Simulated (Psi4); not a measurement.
# InF (SMILES [F][In]) at M06-L/def2-TZVPP (core potential)

Aim: the vertical singlet–triplet gap of InF at M06-L/def2-TZVPP (core potential), from 2 runs. 

The calculation is run with Psi4 1.11.

1 further run of the same task is left out (set aside as unsound or not needed).

### Step 1. The system as given

The species is InF (2 atoms), meant as a singlet with charge 0. SMILES: `[F][In]`. The shape is that of a PBE0-D4/def2-TZVP optimisation.

Bond lengths: F1–In2 1.994 Å.

### Step 2. Energy and gradient at M06-L/def2-TZVPP (core potential)

Contents of run.py:

```python
import psi4

psi4.set_memory('2200 MB')
psi4.set_num_threads(1)
psi4.set_output_file('psi4.out', False)

molecule = psi4.geometry("""
0 1
F      0.000000     0.000000     0.015910
In     0.000000     0.000000     2.009580
symmetry c1
""")

psi4.set_options({
    'basis': 'def2-TZVPP',
    'puream': True,
    'e_convergence': 1e-09,
    'd_convergence': 1e-08,
    'scf_type': 'pk',
    'dft_radial_points': 99,
    'dft_spherical_points': 590,
})

E = psi4.gradient("m06-l")
print('gradient / Eh bohr^-1')
print(E.np.round(6))
```

Command:

```
$ python run.py
```

psi4.out (excerpt; [...] marks lines left out):

```text
[...]
    !!!  WARNING: ECP capability is in beta. Please check occupations closely.  !!!
[...]
  Running in c1 symmetry.
[...]
  Nuclear repulsion =   50.166021867525714
[...]
  Multiplicity = 1
[...]
  Nalpha       = 15
  Nbeta        = 15
[...]
    Number of basis functions: 81
[...]
   @RKS iter   1:  -289.98517915249579   -8.84259e-01   9.86671e-03 DIIS/ADIIS
[...]
   @RKS iter  12:  -290.21356493655247   -2.85354e-11   6.18762e-09 DIIS
[...]
    Orbital Energies [Eh]
    ---------------------
    Doubly Occupied:
       1A    -24.396434     2A     -4.574747     3A     -2.994340
       4A     -2.994340     5A     -2.984371     6A     -1.047921
       7A     -0.705270     8A     -0.705270     9A     -0.697892
      10A     -0.697892    11A     -0.692484    12A     -0.353558
      13A     -0.290259    14A     -0.290259    15A     -0.239652
[...]
  @RKS Final Energy:  -290.21356493655247
   => Energetics <=
    Nuclear Repulsion Energy =             50.1660218675257141
    One-Electron Energy =                -575.8113896189499883
    Two-Electron Energy =                 262.8148627066185554
    DFT Exchange-Correlation Energy =     -27.3830598917467611
    Empirical Dispersion Energy =           0.0000000000000000
    VV10 Nonlocal Energy =                  0.0000000000000000
    Total Energy =                       -290.2135649365524728
[...]
 Multipole Moments:
 ------------------------------------------------------------------------------------
     Multipole            Electronic (a.u.)      Nuclear  (a.u.)        Total (a.u.)
 ------------------------------------------------------------------------------------
 L = 1.  Multiply by 2.5417464519 to convert [e a0] to [Debye]
 Dipole X            :         -0.0000000            0.0000000           -0.0000000
 Dipole Y            :         -0.0000000            0.0000000           -0.0000000
 Dipole Z            :         19.0799217          -17.8711737            1.2087480
 Magnitude           :                                                    1.2087480
[...]
  -Total Gradient:
     Atom            X                  Y                   Z
    ------   -----------------  -----------------  -----------------
       1       -0.000000000072    -0.000000000042     0.006018430629
       2        0.000000000072     0.000000000043    -0.005299894310
[...]
```

Standard output:

```text
gradient / Eh bohr^-1
[[-0.       -0.        0.006018]
 [ 0.        0.       -0.0053  ]]
```

It took 32 s on 1 thread of Intel Xeon at 2.50GHz (Skylake/Cascade Lake), shared host; peak memory 0.85 GiB.

### Step 3. The triplet: the energy at UM06-L/def2-TZVPP (core potential)

Contents of fin.xyz:

```xyz
2
FIn
F      0.000000     0.000000     0.015910
In     0.000000     0.000000     2.009580
```

Contents of run_ase.py:

```python
import numpy as np
from ase.calculators.psi4 import Psi4
from ase.io import read

mol = read('fin.xyz')
calc = Psi4(atoms=mol, method='m06-l', basis='def2-TZVPP', memory='2200MB', num_threads=1, charge=0, multiplicity=3, label='calc', reference='uks')
calc.psi4.set_options({'puream': True, 'e_convergence': 1e-09, 'd_convergence': 1e-08, 'scf_type': 'pk', 'dft_radial_points': 99, 'dft_spherical_points': 590, 'maxiter': 100})
mol.calc = calc

print(f'energy: {mol.get_potential_energy():.6f} eV')
```

Command:

```
$ python run_ase.py
```

calc.dat (excerpt; [...] marks lines left out):

```text
[...]
    !!!  WARNING: ECP capability is in beta. Please check occupations closely.  !!!
[...]
  Running in c1 symmetry.
[...]
  Nuclear repulsion =   50.166021867525714
[...]
  Multiplicity = 3
[...]
  Nalpha       = 16
  Nbeta        = 14
[...]
    Number of basis functions: 81
[...]
   @UKS iter   1:  -289.87604676159788   -7.76734e-01   8.77757e-03 DIIS/ADIIS
[...]
   @UKS iter  14:  -290.06277631592025   -5.96856e-12   5.72302e-09 DIIS
[...]
   @S^2 Observed:                2.003627604E+00
[...]
    Orbital Energies [Eh]
    ---------------------
    Alpha Occupied:
       1A    -24.463464     2A     -4.613559     3A     -3.036666
       4A     -3.028488     5A     -3.024245     6A     -1.111784
       7A     -0.744032     8A     -0.743992     9A     -0.740166
      10A     -0.734821    11A     -0.733455    12A     -0.412695
      13A     -0.342472    14A     -0.341481    15A     -0.295213
      16A     -0.112466
    Alpha Virtual:
      17A     -0.092469    18A     -0.023929    19A      0.055187
      20A      0.070744    21A      0.077004    22A      0.131420
      23A      0.132641    24A      0.166323    25A      0.176514
[...]
  @UKS Final Energy:  -290.06277631592025
   => Energetics <=
    Nuclear Repulsion Energy =             50.1660218675257141
    One-Electron Energy =                -574.4843112807508305
    Two-Electron Energy =                 261.5844693240046013
    DFT Exchange-Correlation Energy =     -27.3289562266997628
    Empirical Dispersion Energy =           0.0000000000000000
    VV10 Nonlocal Energy =                  0.0000000000000000
    Total Energy =                       -290.0627763159202459
[...]
 Multipole Moments:
 ------------------------------------------------------------------------------------
     Multipole            Electronic (a.u.)      Nuclear  (a.u.)        Total (a.u.)
 ------------------------------------------------------------------------------------
 L = 1.  Multiply by 2.5417464519 to convert [e a0] to [Debye]
 Dipole X            :         -0.0000000            0.0000000           -0.0000000
 Dipole Y            :         -0.0000002            0.0000000           -0.0000002
 Dipole Z            :         18.8829339          -17.8711737            1.0117602
 Magnitude           :                                                    1.0117602
[...]
```

Standard output:

```text
energy: -7893.010178 eV
```

It took 35 s on 1 thread of Intel Xeon at 2.50GHz (Skylake/Cascade Lake), shared host; peak memory 0.87 GiB.

### Step 4. What came out

Level: M06-L/def2-TZVPP (core potential).

| quantity | value |
| --- | --- |
| singlet: total energy | -290.21356 Eh |
| singlet: dipole moment | 3.07 D |
| singlet: HOMO energy | -6.52 eV |
| singlet: LUMO energy | -1.97 eV |
| singlet: HOMO–LUMO gap | 4.55 eV |
| singlet: largest force on an atom | 0.309 eV/Å |
| triplet: total energy | -290.06278 Eh |
| triplet: dipole moment | 2.57 D |
| triplet: HOMO energy (highest over α and β) | -3.06 eV |
| triplet: ⟨S²⟩ | 2.004 |
| vertical energy of the triplet above the singlet | 4.103 eV |

In words: At this shape the triplet lies 4.10 eV (95 kcal/mol) above the singlet. The largest force (singlet) is 0.31 eV/Å: the shape isn't a stationary point for this species at this level.
